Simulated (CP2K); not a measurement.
# IPEA1-xTB run of C2H5AsSi (SMILES C#C[SiH2][AsH2])

Aim: the energy change on altering one bond length of C2H5AsSi at IPEA1-xTB, from 2 runs. 

The results are computed with CP2K 2026.2.

3 further runs of the same task are left out: 3 that didn't finish.

**1. The system as given**

C2H5AsSi has 9 atoms, charge 0, and is taken as a singlet. SMILES: `C#C[SiH2][AsH2]`. Geometry: a GFN2-xTB relaxation, a rough one for these elements and not checked as a minimum. This is one conformer, not always the lowest.

Bond lengths: C1–C2 1.203 Å, C2–Si3 1.854 Å, Si3–As4 2.333 Å, C1–H5 1.053 Å, Si3–H6 1.474 Å, Si3–H7 1.473 Å, As4–H8 1.501 Å, As4–H9 1.504 Å. Some angles: C1–C2–Si3 178.2°, C2–Si3–As4 108.1°, C2–C1–H5 179.3°, C2–Si3–H6 106.9°, C2–Si3–H7 106.3°, As4–Si3–H6 110.8°, As4–Si3–H7 115.8°, Si3–As4–H8 92.3°, Si3–As4–H9 91.6°, H6–Si3–H7 108.5°.

**2. Energy and forces at IPEA1-xTB**

Input file mol.inp:

```
&GLOBAL
   PROJECT mol
   RUN_TYPE ENERGY_FORCE
   PRINT_LEVEL MEDIUM
&END GLOBAL
&FORCE_EVAL
   METHOD QS
   &DFT
      CHARGE 0
      MULTIPLICITY 1
      &QS
         METHOD XTB
         EPS_DEFAULT 1.0E-10
         &XTB
            GFN_TYPE TBLITE
            &TBLITE
               METHOD IPEA1
            &END TBLITE
            CHECK_ATOMIC_CHARGES F
         &END XTB
      &END QS
      &POISSON
         PERIODIC NONE
         POISSON_SOLVER ANALYTIC
      &END POISSON
      ! self-consistent field
      &SCF
         SCF_GUESS ATOMIC
         EPS_SCF 1.0E-06
         MAX_SCF 150
         ADDED_MOS 8
         &DIAGONALIZATION
            ALGORITHM STANDARD
         &END DIAGONALIZATION
         &MIXING
            METHOD DIRECT_P_MIXING
            ALPHA 0.4
         &END MIXING
         &SMEAR ON
            METHOD FERMI_DIRAC
            ELECTRONIC_TEMPERATURE [K] 300
         &END SMEAR
      &END SCF
      &PRINT
         &MOMENTS
            PERIODIC F
            REFERENCE COM
            MAX_MOMENT 1
         &END MOMENTS
         &MO ON
            ENERGIES T
            OCCUPATION_NUMBERS T
            NDIGITS 6
            &EACH
               QS_SCF 0
            &END EACH
            ADD_LAST NUMERIC
         &END MO
         &HIRSHFELD OFF
         &END HIRSHFELD
      &END PRINT
   &END DFT
   ! atoms, cell and kinds
   &SUBSYS
      ! vacuum box
      &CELL
         ABC [angstrom] 13.2 13.8 15.9
         PERIODIC NONE
      &END CELL
      &COORD
         C      0.496190     0.830130    -2.381500
         C      0.450600     0.659060    -1.192020
         Si     0.330810     0.364080     0.634540
         As    -1.590520    -0.895910     1.041020
         H      0.548360     0.985110    -3.421450
         H      0.234100     1.687590     1.276800
         H      1.603410    -0.259090     1.037760
         H     -0.934580    -2.159500     0.564090
         H     -1.138380    -1.211470     2.440760
      &END COORD
      &TOPOLOGY
         &CENTER_COORDINATES
         &END CENTER_COORDINATES
      &END TOPOLOGY
   &END SUBSYS
   ! extra output
   &PRINT
      &FORCES ON
      &END FORCES
   &END PRINT
&END FORCE_EVAL
```

Run with:

```bash
OMP_NUM_THREADS=1 cp2k.psmp mol.inp > mol.out
```

The log of the run:

```text
CP2K| version string:                                       CP2K version 2026.2
[...]
 GLOBAL| Method name                                                        CP2K
[...]
 GLOBAL| Run type                                                   ENERGY_FORCE
[...]
                             - Atoms:                                          9
[...]
                             - Spherical basis functions:                     38
[...]
 Number of electrons:                                                         22
[...]
  *** SCF run converged in    12 steps ***
[...]
  Fermi energy:                                                -0.26451803145108
[...]
 TB_DIPOLE| Moment [Debye]         -0.15241591      -0.31763602      -0.73788921
 TB_DIPOLE| Derivative [a.u.]       0.00000000       0.00000000       0.00000000
[...]
 ENERGY| Total FORCE_EVAL ( QS ) energy [hartree]            -12.276284930667570
 FORCES| Atomic forces [hartree/bohr]
 FORCES|   Atom     x               y               z               |f|
 FORCES|      1  1.01599723E-03  3.22982793E-03 -2.24105174E-02   2.26648479E-02
 FORCES|      2 -1.20701929E-03 -5.29373802E-03  3.92331330E-02   3.96070611E-02
 FORCES|      3 -3.28185852E-03  9.85518760E-05  2.41781567E-03   4.07751645E-03
 FORCES|      4  2.77936258E-02 -4.87025860E-03  7.07832856E-03   2.90913696E-02
 FORCES|      5  1.63160891E-04  7.65100765E-04 -5.12919376E-03   5.18850935E-03
 FORCES|      6  2.72621159E-03 -1.57496050E-02 -7.89475357E-03   1.78272101E-02
 FORCES|      7 -1.43358878E-02  8.45200399E-03 -4.52900812E-03   1.72472016E-02
 FORCES|      8 -6.29256055E-03  9.45925376E-03  7.14541939E-04   1.13835131E-02
 FORCES|      9 -6.58166935E-03  3.90886328E-03 -9.48034637E-03   1.21850134E-02
 FORCES| Sum    -6.41847686E-17  3.90312782E-17 -3.72965547E-16
 FORCES| Total atomic force                                       3.80455549E-16
[...]
```

It took 0.9 s on 1 thread of Intel Xeon 6975P-C (Granite Rapids), shared host; peak memory 0.19 GiB.

**3. The distorted shape at the same level**

Input file job.inp:

```
&FORCE_EVAL
  METHOD Quickstep
  &DFT
    CHARGE 0
    MULTIPLICITY 1
    &QS
      METHOD XTB
      EPS_DEFAULT 1.0E-10
      &XTB
        GFN_TYPE TBLITE
        &TBLITE
          METHOD IPEA1
        &END TBLITE
        CHECK_ATOMIC_CHARGES F
      &END XTB
    &END QS
    &POISSON
      PERIODIC NONE
      POISSON_SOLVER ANALYTIC
    &END POISSON
    &SCF
      SCF_GUESS ATOMIC
      EPS_SCF 1.0E-06
      MAX_SCF 150
      ADDED_MOS 8
      &DIAGONALIZATION
        ALGORITHM STANDARD
      &END DIAGONALIZATION
      &MIXING
        METHOD DIRECT_P_MIXING
        ALPHA 0.4
      &END MIXING
      &SMEAR ON
        METHOD FERMI_DIRAC
        ELECTRONIC_TEMPERATURE [K] 300
      &END SMEAR
    &END SCF
    &PRINT
      &MOMENTS
        PERIODIC F
        REFERENCE COM
        MAX_MOMENT 1
      &END MOMENTS
      &MO ON
        ENERGIES T
        OCCUPATION_NUMBERS T
        NDIGITS 6
        &EACH
          QS_SCF 0
        &END EACH
        ADD_LAST NUMERIC
      &END MO
      &HIRSHFELD OFF
      &END HIRSHFELD
    &END PRINT
  &END DFT
  &SUBSYS
    &CELL
      ABC [angstrom] 13.2 13.8 16.1
      PERIODIC NONE
    &END CELL
    &COORD
      C      0.505308     0.864344    -2.619396
      C      0.450600     0.659060    -1.192020
      Si     0.330810     0.364080     0.634540
      As    -1.590520    -0.895910     1.041020
      H      0.557478     1.019324    -3.659346
      H      0.234100     1.687590     1.276800
      H      1.603410    -0.259090     1.037760
      H     -0.934580    -2.159500     0.564090
      H     -1.138380    -1.211470     2.440760
    &END COORD
    &TOPOLOGY
      &CENTER_COORDINATES
      &END CENTER_COORDINATES
    &END TOPOLOGY
  &END SUBSYS
  &PRINT
    &FORCES ON
    &END FORCES
  &END PRINT
&END FORCE_EVAL

&GLOBAL
  PROJECT job
  RUN_TYPE ENERGY_FORCE
  PRINT_LEVEL MEDIUM
&END GLOBAL
```

Run with:

```bash
OMP_NUM_THREADS=1 cp2k.psmp -i job.inp > job.out 2>&1
```

The log of the run:

```text
CP2K| version string:                                       CP2K version 2026.2
[...]
 GLOBAL| Method name                                                        CP2K
[...]
 GLOBAL| Run type                                                   ENERGY_FORCE
[...]
                             - Atoms:                                          9
[...]
                             - Spherical basis functions:                     38
[...]
 Number of electrons:                                                         22
[...]
  *** SCF run converged in    14 steps ***
[...]
  Fermi energy:                                                -0.30568629917286
[...]
 TB_DIPOLE| Moment [Debye]         -0.09295984      -0.21595295      -1.06309128
 TB_DIPOLE| Derivative [a.u.]       0.00000000       0.00000000       0.00000000
[...]
 ENERGY| Total FORCE_EVAL ( QS ) energy [hartree]            -12.197242993913719
 FORCES| Atomic forces [hartree/bohr]
 FORCES|   Atom     x               y               z               |f|
 FORCES|      1 -1.14320024E-02 -4.15686940E-02  2.87586014E-01   2.90799523E-01
 FORCES|      2  1.05862233E-02  3.78325318E-02 -2.60890983E-01   2.63832283E-01
 FORCES|      3 -1.73324674E-03  3.24585176E-03 -1.33835361E-02   1.38801562E-02
 FORCES|      4  2.72321974E-02 -5.24867152E-03  6.79009378E-03   2.85525218E-02
 FORCES|      5 -5.78273871E-06 -2.45391037E-04  1.88482975E-03   1.90074548E-03
 FORCES|      6  2.59603860E-03 -1.56630555E-02 -8.26326840E-03   1.78983890E-02
 FORCES|      7 -1.44422209E-02  8.33570387E-03 -4.99173836E-03   1.74062964E-02
 FORCES|      8 -6.43008082E-03  9.40070283E-03  7.80464545E-04   1.14161411E-02
 FORCES|      9 -6.37112565E-03  3.91102177E-03 -9.51187643E-03   1.20980629E-02
 FORCES| Sum    -1.37043155E-16  1.07552856E-16 -2.32452946E-16
 FORCES| Total atomic force                                       2.90487203E-16
[...]
```

Wall time 0.9 s (1 thread of Intel Xeon 6975P-C (Granite Rapids), shared host); peak memory 0.19 GiB.

**4. Outcome**

At IPEA1-xTB:

```
                                                         quantity         value
                                        first shape: total energy  -12.27628 Eh
           first shape: dipole moment (from atomic charges alone)        0.82 D
                                         first shape: HOMO energy     -11.04 eV
                                         first shape: LUMO energy      -6.30 eV
                                       first shape: HOMO–LUMO gap       4.74 eV
                            first shape: largest force on an atom    2.037 eV/Å
                                    distorted shape: total energy  -12.19724 Eh
       distorted shape: dipole moment (from atomic charges alone)        1.09 D
                                     distorted shape: HOMO energy     -10.92 eV
                                     distorted shape: LUMO energy      -7.42 eV
                                   distorted shape: HOMO–LUMO gap       3.50 eV
                        distorted shape: largest force on an atom   14.954 eV/Å
energy change with the C1–C2 bond stretched from 1.203 to 1.443 Å      2.151 eV
```

What this shows: With the C1–C2 bond stretched from 1.203 to 1.443 Å the energy rises by 2.15 eV (50 kcal/mol). The first shape isn't relaxed at this level, so the change isn't measured from a minimum. The largest force (first shape) is 2.04 eV/Å: the shape isn't a stationary point for this species at this level. The dipole (first shape) comes from point charges on the atoms alone, without atomic dipoles, so it is partial. The dipole (distorted shape) comes from point charges on the atoms alone, without atomic dipoles, so it is partial.
